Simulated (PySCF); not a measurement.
# C₃H₅F₃Si: core binding energies at several levels of theory, part 3 of 4

PySCF 2.14.0. Atoms count from 0. The steps go on from the part before.

## (8) X-ray photoelectron lines: SCAN, X2C

Job settings and geometry (Å):

```
{"job": {"kind": "xps", "basis": "pcX-1"}, "charge": 0, "multiplicity": 1}
F      0.940588    -0.548708    -1.689558
C      1.370298    -0.478099    -0.417545
F      1.830242    -1.686523    -0.081720
F      2.421084     0.354332    -0.414184
C      0.287435    -0.023009     0.500392
C     -0.585128     1.159624     0.054388
Si    -1.515765    -0.439701     0.231619
H      0.640535     0.008484     1.537115
H     -0.712540     1.974565     0.773439
H     -0.405957     1.514925    -0.966596
H     -1.908446    -1.185297    -0.985242
H     -2.328334    -0.683052     1.446814
```

Method: delta-SCF UKS SCAN, pcX-1 on the ionised atom, pcseg-1 elsewhere, spin-free X2C.

Standard output:

```text
ground state, core basis on atom 0 (F), 137 functions
  cycle   1  E = -706.80913487  |g| = 9.02e-01
  cycle   2  E = -706.56678507  |g| = 1.47e+00
  cycle   3  E = -706.95215027  |g| = 7.09e-02
  cycle   4  E = -706.95287215  |g| = 5.00e-02
  cycle   5  E = -706.95335631  |g| = 9.96e-03
  cycle   6  E = -706.95337345  |g| = 3.73e-03
  cycle   7  E = -706.95338016  |g| = 1.57e-03
  cycle   8  E = -706.95337893  |g| = 2.31e-04
  E(ground) = -706.98261812 Eh
hole in F 1s of atom 0
  cycle   1  E = -680.57372664  |g| = 2.57e+00
  cycle   2  E = -679.81645632  |g| = 2.40e+00
  cycle   3  E = -681.18028895  |g| = 7.57e-01
  cycle   4  E = -681.39268499  |g| = 3.79e-01
  cycle   5  E = -681.44218952  |g| = 1.13e-01
  cycle   6  E = -681.44579671  |g| = 4.32e-02
  cycle   7  E = -681.44650607  |g| = 9.48e-03
  cycle   8  E = -681.44654434  |g| = 4.08e-03
  cycle   9  E = -681.44655106  |g| = 5.59e-04
  cycle  10  E = -681.44655255  |g| = 4.49e-04
  E(ion) = -681.48278259 Eh   <S^2> = 0.7566   hole on atom = 1.000   binding energy = 693.886 eV
ground state, core basis on atom 1 (C), 137 functions
  cycle   1  E = -706.95230843  |g| = 3.24e-02
  cycle   2  E = -706.95217976  |g| = 4.01e-02
  cycle   3  E = -706.95245589  |g| = 8.21e-03
  cycle   4  E = -706.95246519  |g| = 3.40e-03
  cycle   5  E = -706.95246694  |g| = 6.31e-04
  cycle   6  E = -706.95246603  |g| = 1.44e-04
  E(ground) = -706.97902504 Eh
hole in C 1s of atom 1
  cycle   1  E = -695.46372508  |g| = 1.50e+00
  cycle   2  E = -688.92365180  |g| = 3.49e+00
  cycle   3  E = -695.72937126  |g| = 7.22e-01
  cycle   4  E = -695.91293732  |g| = 5.00e-01
  cycle   5  E = -695.99329063  |g| = 1.36e-01
  cycle   6  E = -695.99897262  |g| = 4.52e-02
  cycle   7  E = -695.99992333  |g| = 1.34e-02
  cycle   8  E = -695.99999135  |g| = 6.26e-03
  cycle   9  E = -696.00000908  |g| = 2.96e-03
  cycle  10  E = -696.00001383  |g| = 1.30e-03
  cycle  11  E = -696.00001520  |g| = 3.87e-04
  E(ion) = -696.02978658 Eh   <S^2> = 0.7718   hole on atom = 1.000   binding energy = 297.944 eV
ground state, core basis on atom 4 (C), 137 functions
  cycle   1  E = -706.95492492  |g| = 4.72e-02
  cycle   2  E = -706.95452808  |g| = 6.22e-02
  cycle   3  E = -706.95535585  |g| = 6.39e-03
  cycle   4  E = -706.95536151  |g| = 3.77e-03
  cycle   5  E = -706.95536359  |g| = 1.28e-03
  cycle   6  E = -706.95536530  |g| = 1.96e-04
  E(ground) = -706.98328243 Eh
hole in C 1s of atom 4
  cycle   1  E = -695.68335469  |g| = 1.52e+00
  cycle   2  E = -694.76193839  |g| = 2.00e+00
  cycle   3  E = -696.19500816  |g| = 4.19e-01
  cycle   4  E = -696.24308457  |g| = 2.45e-01
  cycle   5  E = -696.26077404  |g| = 5.69e-02
  cycle   6  E = -696.26197563  |g| = 7.87e-03
  cycle   7  E = -696.26200529  |g| = 3.86e-03
  cycle   8  E = -696.26201354  |g| = 2.27e-03
  cycle   9  E = -696.26201572  |g| = 1.11e-03
  cycle  10  E = -696.26201771  |g| = 3.45e-04
  E(ion) = -696.28995052 Eh   <S^2> = 0.7693   hole on atom = 1.000   binding energy = 290.980 eV
ground state, core basis on atom 5 (C), 137 functions
  cycle   1  E = -706.95410826  |g| = 4.27e-02
  cycle   2  E = -706.95362055  |g| = 5.98e-02
  cycle   3  E = -706.95450366  |g| = 4.77e-03
  cycle   4  E = -706.95450632  |g| = 3.67e-03
  cycle   5  E = -706.95450676  |g| = 7.11e-04
  cycle   6  E = -706.95450855  |g| = 1.43e-04
  E(ground) = -706.98182073 Eh
hole in C 1s of atom 5
  cycle   1  E = -695.69381716  |g| = 1.51e+00
  cycle   2  E = -694.92605055  |g| = 1.87e+00
  cycle   3  E = -696.21886262  |g| = 3.61e-01
  cycle   4  E = -696.26358035  |g| = 1.62e-01
  cycle   5  E = -696.27066022  |g| = 7.12e-02
  cycle   6  E = -696.27230904  |g| = 1.14e-02
  cycle   7  E = -696.27236358  |g| = 4.02e-03
  cycle   8  E = -696.27237398  |g| = 2.05e-03
  cycle   9  E = -696.27237742  |g| = 1.17e-03
  cycle  10  E = -696.27237997  |g| = 4.28e-04
  E(ion) = -696.29916900 Eh   <S^2> = 0.7710   hole on atom = 1.000   binding energy = 290.690 eV
ground state, core basis on atom 6 (Si), 149 functions
  cycle   1  E = -707.05170986  |g| = 1.82e-01
  cycle   2  E = -707.05122870  |g| = 5.88e-02
  cycle   3  E = -707.05060434  |g| = 7.18e-02
  cycle   4  E = -707.05211208  |g| = 8.94e-03
  cycle   5  E = -707.05212179  |g| = 3.55e-03
  cycle   6  E = -707.05212417  |g| = 2.73e-04
  E(ground) = -707.03799227 Eh
hole in Si 1s of atom 6
  cycle   1  E = -638.10862409  |g| = 4.35e+00
  cycle   2  E = -638.26401003  |g| = 2.09e+00
  cycle   3  E = -638.75621546  |g| = 8.13e-01
  cycle   4  E = -639.08213113  |g| = 3.92e-01
  cycle   5  E = -639.15941291  |g| = 1.42e-01
  cycle   6  E = -639.16822765  |g| = 3.75e-02
  cycle   7  E = -639.16854913  |g| = 1.81e-02
  cycle   8  E = -639.16867841  |g| = 3.85e-03
  cycle   9  E = -639.16868385  |g| = 1.45e-03
  cycle  10  E = -639.16868391  |g| = 4.53e-04
  E(ion) = -639.16339019 Eh   <S^2> = 0.7528   hole on atom = 1.000   binding energy = 1846.962 eV
hole in Si 2p of atom 6
  cycle   1  E = -702.76346333  |g| = 1.23e+00
  cycle   2  E = -702.63598925  |g| = 1.08e+00
  cycle   3  E = -703.02071019  |g| = 3.25e-01
  cycle   4  E = -703.07579184  |g| = 1.43e-01
  cycle   5  E = -703.08482174  |g| = 5.15e-02
  cycle   6  E = -703.08595393  |g| = 1.26e-02
  cycle   7  E = -703.08600044  |g| = 4.47e-03
  cycle   8  E = -703.08600822  |g| = 1.23e-03
  cycle   9  E = -703.08600852  |g| = 2.83e-04
  E(ion) = -703.08345638 Eh   <S^2> = 0.7517   hole on atom = 1.002   binding energy = 107.608 eV
  2p3/2 = 107.369 eV   2p1/2 = 107.990 eV
```

Wall time 38 s (1 thread of Arm Neoverse V1, shared host); peak memory 0.51 GiB.

Binding energies by hole, beside the orbital energy of the ground state; the difference holds orbital relaxation and, for a density functional, its self-interaction error:

```csv
hole,stands for,environment,ΔSCF (eV; 2p as the shell's mean),−ε (eV),⟨S²⟩
F1s on F0,"F0, F2, F3",fluorine of a CF3 group,693.89,667.3,0.757
C1s on C1,C1,CF3 carbon,297.94,280.2,0.772
C1s on C4,C4,three-membered-ring carbon,290.98,274.4,0.769
C1s on C5,C5,three-membered-ring carbon,290.69,274.1,0.771
Si1s on Si6,Si6,"silicon bonded to 2 C, 2 H, in a 3-membered ring",1846.96,1793.9,0.753
Si2p on Si6,Si6,"silicon bonded to 2 C, 2 H, in a 3-membered ring",107.58,96.8,0.752
```

Each hole run stands for the others of its class of like atoms.

With the spin-orbit splitting: Si6 2p3/2 107.37, 2p1/2 107.99 eV. The table gives each 2p level as the mean over the whole 2p shell (two parts 2p3/2, one part 2p1/2), which differs a little from the single hole in the log.

## (9) X-ray photoelectron lines: SCAN, X2C

Settings changed since step 8:

```diff
@@ -1,2 +1,2 @@
-{"job": {"kind": "xps", "basis": "pcX-1"}, "charge": 0, "multiplicity": 1}
+{"job": {"kind": "xps", "basis": "def2-TZVP"}, "charge": 0, "multiplicity": 1}
 F      0.940588    -0.548708    -1.689558
```

Level: delta-SCF UKS SCAN, def2-TZVP on the ionised atom, pcseg-1 elsewhere, spin-free X2C.

Standard output:

```text
ground state, core basis on atom 0 (F), 144 functions
  cycle   1  E = -706.86665503  |g| = 9.00e-01
  cycle   2  E = -706.61850219  |g| = 1.48e+00
  cycle   3  E = -707.01067507  |g| = 7.53e-02
  cycle   4  E = -707.01139395  |g| = 5.47e-02
  cycle   5  E = -707.01193892  |g| = 9.90e-03
  cycle   6  E = -707.01195749  |g| = 3.82e-03
  cycle   7  E = -707.01196250  |g| = 1.66e-03
  cycle   8  E = -707.01196398  |g| = 3.11e-04
  E(ground) = -707.04136130 Eh
hole in F 1s of atom 0
  cycle   1  E = -680.62531879  |g| = 2.46e+00
  cycle   2  E = -679.89118895  |g| = 2.18e+00
  cycle   3  E = -681.19089092  |g| = 7.97e-01
  cycle   4  E = -681.44045864  |g| = 3.53e-01
  cycle   5  E = -681.48112677  |g| = 1.17e-01
  cycle   6  E = -681.48499021  |g| = 4.53e-02
  cycle   7  E = -681.48577431  |g| = 9.66e-03
  cycle   8  E = -681.48581144  |g| = 4.08e-03
  cycle   9  E = -681.48582033  |g| = 5.94e-04
  cycle  10  E = -681.48581926  |g| = 4.65e-04
  E(ion) = -681.52268728 Eh   <S^2> = 0.7563   hole on atom = 1.000   binding energy = 694.398 eV
ground state, core basis on atom 1 (C), 144 functions
  cycle   1  E = -706.98286813  |g| = 9.75e-02
  cycle   2  E = -706.97998856  |g| = 1.65e-01
  cycle   3  E = -706.98425573  |g| = 8.51e-03
  cycle   4  E = -706.98427157  |g| = 3.46e-03
  cycle   5  E = -706.98427141  |g| = 7.87e-04
  cycle   6  E = -706.98427235  |g| = 3.08e-04
  E(ground) = -707.01127612 Eh
hole in C 1s of atom 1
  cycle   1  E = -695.49978640  |g| = 1.47e+00
  cycle   2  E = -689.04296817  |g| = 3.30e+00
  cycle   3  E = -695.71364369  |g| = 7.61e-01
  cycle   4  E = -695.93624886  |g| = 5.00e-01
  cycle   5  E = -696.01700816  |g| = 1.34e-01
  cycle   6  E = -696.02207689  |g| = 5.20e-02
  cycle   7  E = -696.02330220  |g| = 1.51e-02
  cycle   8  E = -696.02339363  |g| = 6.11e-03
  cycle   9  E = -696.02340693  |g| = 3.06e-03
  cycle  10  E = -696.02341102  |g| = 1.34e-03
  cycle  11  E = -696.02341272  |g| = 4.00e-04
  E(ion) = -696.05328350 Eh   <S^2> = 0.7700   hole on atom = 1.000   binding energy = 298.182 eV
ground state, core basis on atom 4 (C), 144 functions
  cycle   1  E = -706.97669092  |g| = 2.90e-02
  cycle   2  E = -706.97664298  |g| = 3.40e-02
  cycle   3  E = -706.97684925  |g| = 6.51e-03
  cycle   4  E = -706.97685269  |g| = 1.70e-03
  cycle   5  E = -706.97685429  |g| = 8.13e-04
  cycle   6  E = -706.97685463  |g| = 1.94e-04
  E(ground) = -707.00522152 Eh
hole in C 1s of atom 4
  cycle   1  E = -695.70334323  |g| = 1.48e+00
  cycle   2  E = -694.79913314  |g| = 1.87e+00
  cycle   3  E = -696.17983224  |g| = 4.66e-01
  cycle   4  E = -696.24933499  |g| = 2.45e-01
  cycle   5  E = -696.26709356  |g| = 5.35e-02
  cycle   6  E = -696.26823527  |g| = 8.45e-03
  cycle   7  E = -696.26827140  |g| = 3.93e-03
  cycle   8  E = -696.26827958  |g| = 2.63e-03
  cycle   9  E = -696.26828435  |g| = 1.16e-03
  cycle  10  E = -696.26828556  |g| = 3.95e-04
  E(ion) = -696.29630628 Eh   <S^2> = 0.7688   hole on atom = 1.000   binding energy = 291.404 eV
ground state, core basis on atom 5 (C), 144 functions
  cycle   1  E = -706.97567662  |g| = 1.77e-02
  cycle   2  E = -706.97562647  |g| = 2.19e-02
  cycle   3  E = -706.97574551  |g| = 3.08e-03
  cycle   4  E = -706.97574716  |g| = 2.02e-03
  cycle   5  E = -706.97574588  |g| = 3.97e-04
  E(ground) = -707.00355694 Eh
hole in C 1s of atom 5
  cycle   1  E = -695.71334261  |g| = 1.48e+00
  cycle   2  E = -694.97562404  |g| = 1.73e+00
  cycle   3  E = -696.20147176  |g| = 4.11e-01
  cycle   4  E = -696.26947249  |g| = 1.58e-01
  cycle   5  E = -696.27628853  |g| = 7.00e-02
  cycle   6  E = -696.27793133  |g| = 1.19e-02
  cycle   7  E = -696.27799229  |g| = 4.03e-03
  cycle   8  E = -696.27800655  |g| = 2.29e-03
  cycle   9  E = -696.27800973  |g| = 1.23e-03
  cycle  10  E = -696.27801012  |g| = 4.90e-04
  E(ion) = -696.30492107 Eh   <S^2> = 0.7702   hole on atom = 1.000   binding energy = 291.125 eV
ground state, core basis on atom 6 (Si), 146 functions
  cycle   1  E = -707.00060438  |g| = 4.01e-02
  cycle   2  E = -707.00054538  |g| = 3.31e-02
  cycle   3  E = -707.00073411  |g| = 1.28e-02
  cycle   4  E = -707.00077946  |g| = 1.97e-03
  cycle   5  E = -707.00078040  |g| = 7.72e-04
  cycle   6  E = -707.00078106  |g| = 2.63e-04
  E(ground) = -706.98771443 Eh
hole in Si 1s of atom 6
  cycle   1  E = -638.03855779  |g| = 2.95e+00
  cycle   2  E = -638.12183904  |g| = 1.69e+00
  cycle   3  E = -638.63670809  |g| = 7.11e-01
  cycle   4  E = -638.94099326  |g| = 2.67e-01
  cycle   5  E = -638.97180168  |g| = 1.26e-01
  cycle   6  E = -638.97901269  |g| = 2.21e-02
  cycle   7  E = -638.97912941  |g| = 1.07e-02
  cycle   8  E = -638.97917528  |g| = 2.65e-03
  cycle   9  E = -638.97917854  |g| = 7.94e-04
  cycle  10  E = -638.97917908  |g| = 4.56e-04
  E(ion) = -638.97449303 Eh   <S^2> = 0.7528   hole on atom = 1.000   binding energy = 1850.734 eV
hole in Si 2p of atom 6
  cycle   1  E = -702.71184410  |g| = 1.18e+00
  cycle   2  E = -702.56176957  |g| = 1.03e+00
  cycle   3  E = -702.94981939  |g| = 3.58e-01
  cycle   4  E = -703.02131781  |g| = 1.37e-01
  cycle   5  E = -703.02950902  |g| = 5.17e-02
  cycle   6  E = -703.03063303  |g| = 1.35e-02
  cycle   7  E = -703.03069332  |g| = 3.65e-03
  cycle   8  E = -703.03069814  |g| = 1.02e-03
  cycle   9  E = -703.03069864  |g| = 3.12e-04
  E(ion) = -703.03034721 Eh   <S^2> = 0.7516   hole on atom = 1.003   binding energy = 107.685 eV
  2p3/2 = 107.457 eV   2p1/2 = 108.068 eV
```

It took 42 s on 1 thread of Arm Neoverse V1, shared host; peak memory 0.53 GiB.

The holes in one table. −ε is the ground-state orbital energy:

```csv
hole,stands for,environment,ΔSCF (eV; 2p as the shell's mean),−ε (eV),⟨S²⟩
F1s on F0,"F0, F2, F3",fluorine of a CF3 group,694.40,667.7,0.756
C1s on C1,C1,CF3 carbon,298.18,280.1,0.770
C1s on C4,C4,three-membered-ring carbon,291.40,274.4,0.769
C1s on C5,C5,three-membered-ring carbon,291.12,274.1,0.770
Si1s on Si6,Si6,"silicon bonded to 2 C, 2 H, in a 3-membered ring",1850.73,1794.8,0.753
Si2p on Si6,Si6,"silicon bonded to 2 C, 2 H, in a 3-membered ring",107.66,96.8,0.752
```

Each hole run stands for the others of its class of like atoms.

With the spin-orbit splitting: Si6 2p3/2 107.46, 2p1/2 108.07 eV. The table gives each 2p level as the mean over the whole 2p shell (two parts 2p3/2, one part 2p1/2), which differs a little from the single hole in the log.

(Part 3 of 4 ends here.)
